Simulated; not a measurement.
# SiN2H5OF (SMILES N[Si](N)(O)F): CAM-B3LYP/cc-pVDZ

What is the energy change on altering one bond length of SiN2H5OF at CAM-B3LYP/cc-pVDZ? 

The calculation is run with an electronic-structure code.

122 further runs of the same task are left out: 122 set aside as unsound or not needed. Runs told in other sessions of the task aren't counted.

### Step 1. The system as given

SiN2H5OF has 10 atoms, charge 0, and is taken as a singlet. As SMILES, `N[Si](N)(O)F`. Geometry: relaxed at PBE0-D4/def2-TZVP. This is one conformer, not always the lowest.

Bond lengths: N1–Si2 1.685 Å, Si2–N3 1.695 Å, Si2–O4 1.637 Å, Si2–F5 1.605 Å, N1–H6 1.004 Å, N1–H7 1.005 Å, N3–H8 1.005 Å, N3–H9 1.005 Å, O4–H10 0.958 Å. Some angles: N1–Si2–N3 109.0°, N1–Si2–O4 103.8°, N1–Si2–F5 116.8°, N3–Si2–O4 119.6°, N3–Si2–F5 102.6°, O4–Si2–F5 105.7°, Si2–N1–H6 122.0°, Si2–N1–H7 121.9°, Si2–N3–H8 121.3°, Si2–N3–H9 121.7°.

### Step 2. The energy at CAM-B3LYP/cc-pVDZ

The input, input.yaml:

```yaml
crystal:
  periodic: [false, false, false]
  atoms:
    - {symbol: "N", position_ang: [-0.415800, 1.495400, -0.024800]}
    - {symbol: Si, position_ang: [0.063400, -0.096400, -0.298300]}
    - {symbol: N, position_ang: [-0.488700, -1.065100, 0.977800]}
    - {symbol: O, position_ang: [1.671000, 0.022600, -0.585100]}
    - {symbol: F, position_ang: [-0.553900, -0.827100, -1.586600]}
    - {symbol: H, position_ang: [-1.328300, 1.723100, 0.327300]}
    - {symbol: H, position_ang: [0.046600, 2.272000, -0.464100]}
    - {symbol: H, position_ang: [-0.741200, -2.027100, 0.831100]}
    - {symbol: H, position_ang: [-0.238900, -0.873700, 1.932500]}
    - {symbol: H, position_ang: [2.068800, -0.674900, -1.106900]}
basis:
  gaussian:
    orbitals: cc-pVDZ
hamiltonian:
  xc: {name: CAM-B3LYP}
accuracy: high
output: {orbitals: {seedname: orbitals}}
```

Started as:

```sh
$ dft run input.yaml --threads 1 --pin off --max-ram 3480MiB --events-out events.jsonl --progress --plain --runs-dir runs
```

What it wrote:

```text
Warning: RAYON_NUM_THREADS=1 ignored (pool sized by the plan → 1); use --threads N
Functional definition: CAM-B3LYP
  name "CAM-B3LYP"
  parameter alpha = 0.19
  parameter beta = 0.46
  parameter omega = 0.33/bohr
  parameter ac = 0.81
  exchange = (1 - alpha - beta)*b88_x + beta*b88_x_sr(omega) + alpha*exact_x + beta*exact_x_lr(omega)
  correlation = (1 - ac)*vwn5_c + ac*lyp_c
2290 factors; integrals over basis functions are off by at most 3.9e-9 eV
427 factors; integrals over basis functions are off by at most 2.3e-9 eV
mean field evaluation 1: about -15694.2518 eV, gradient 7.8e1 eV
mean field evaluation 2: about -15693.1217 eV, gradient 8.2e1 eV
mean field evaluation 4: about -15704.9814 eV, gradient 2.4e0 eV
mean field evaluation 8: about -15705.1765 eV, gradient 1.7e-1 eV
mean field evaluation 16: about -15705.1765 eV, gradient 6.3e-5 eV
mean field -15705.17652499 eV, -577.1545919423 hartree, gradient 6.3e-8 eV, S^2 0.000000; 0 other end points of the search recorded, 0 dependent functions left out
reference -15705.17654400 eV, -577.1545926410 hartree; 25, 25 occupied and 74, 74 virtual orbitals, 2290 factors
Total energy: -15705.17654400 eV, -577.1545926410 hartree
```

Run time: 12 s. Hardware: 1 thread of Arm Neoverse V2, shared host; peak memory 0.41 GiB.

### Step 3. The distorted shape at the same level

The input, job.yaml:

```yaml
crystal:
  periodic: [false, false, false]
  atoms:
    - symbol: N
      position_ang: [-0.893180, 2.332434, 0.601386]
    - symbol: Si
      position_ang: [-0.413980, 0.740634, 0.327886]
    - symbol: N
      position_ang: [-0.966080, -0.228066, 1.603986]
    - symbol: O
      position_ang: [1.193620, 0.859634, 0.041086]
    - symbol: F
      position_ang: [-1.031280, 0.009934, -0.960414]
    - symbol: H
      position_ang: [-1.805680, 2.560134, 0.953486]
    - symbol: H
      position_ang: [-0.430780, 3.109034, 0.162086]
    - symbol: H
      position_ang: [-1.218580, -1.190066, 1.457286]
    - symbol: H
      position_ang: [-0.716280, -0.036666, 2.558686]
    - symbol: H
      position_ang: [2.068800, -0.674900, -1.106900]
basis:
  gaussian: {orbitals: cc-pVDZ}
accuracy: high
hamiltonian: {xc: {name: CAM-B3LYP}}
output: {orbitals: {seedname: orbitals}}
```

Started as:

```sh
$ dft run job.yaml --threads 1 --pin off --max-ram 3480MiB --events-out events.jsonl --progress --plain --runs-dir runs
```

What it wrote:

```text
Warning: RAYON_NUM_THREADS=1 ignored (pool sized by the plan → 1); use --threads N
[... 8 set-up lines as earlier in the session ...]
2289 factors; integrals over basis functions are off by at most 3.8e-9 eV
438 factors; integrals over basis functions are off by at most 2.2e-9 eV
mean field evaluation 1: about -15683.2114 eV, gradient 8.6e1 eV
mean field evaluation 2: about -15659.5598 eV, gradient 1.3e2 eV
mean field evaluation 4: about -15699.1610 eV, gradient 8.4e0 eV
mean field evaluation 8: about -15699.3020 eV, gradient 1.0e0 eV
mean field evaluation 16: about -15699.4732 eV, gradient 2.5e-3 eV
mean field evaluation 32: about -15699.4732 eV, gradient 2.2e-7 eV
mean field -15699.47322426 eV, -576.9449995065 hartree, gradient 4.5e-8 eV, S^2 0.000000; 0 other end points of the search recorded, 0 dependent functions left out
reference -15699.47324421 eV, -576.9450002394 hartree; 25, 25 occupied and 74, 74 virtual orbitals, 2289 factors
Total energy: -15699.47324421 eV, -576.9450002394 hartree
```

It took 15 s on 1 thread of Arm Neoverse V2, shared host; peak memory 0.41 GiB.

### Step 4. Results

At CAM-B3LYP/cc-pVDZ:

```
                                                          quantity          value
                                         first shape: total energy  -577.15459 Eh
                                          first shape: HOMO energy       -8.73 eV
                                          first shape: LUMO energy        2.39 eV
                                        first shape: HOMO–LUMO gap       11.13 eV
                                     distorted shape: total energy  -576.94500 Eh
                                      distorted shape: HOMO energy       -8.57 eV
                                      distorted shape: LUMO energy       -3.83 eV
                                    distorted shape: HOMO–LUMO gap        4.74 eV
energy change with the O4–H10 bond stretched from 0.958 to 2.107 Å       5.703 eV
```

**Reading.** With the O4–H10 bond stretched from 0.958 to 2.107 Å the energy rises by 5.70 eV (550 kJ/mol). The first shape isn't relaxed at this level, so the change isn't measured from a minimum. A restricted reference can't describe the breaking bond well at this length.
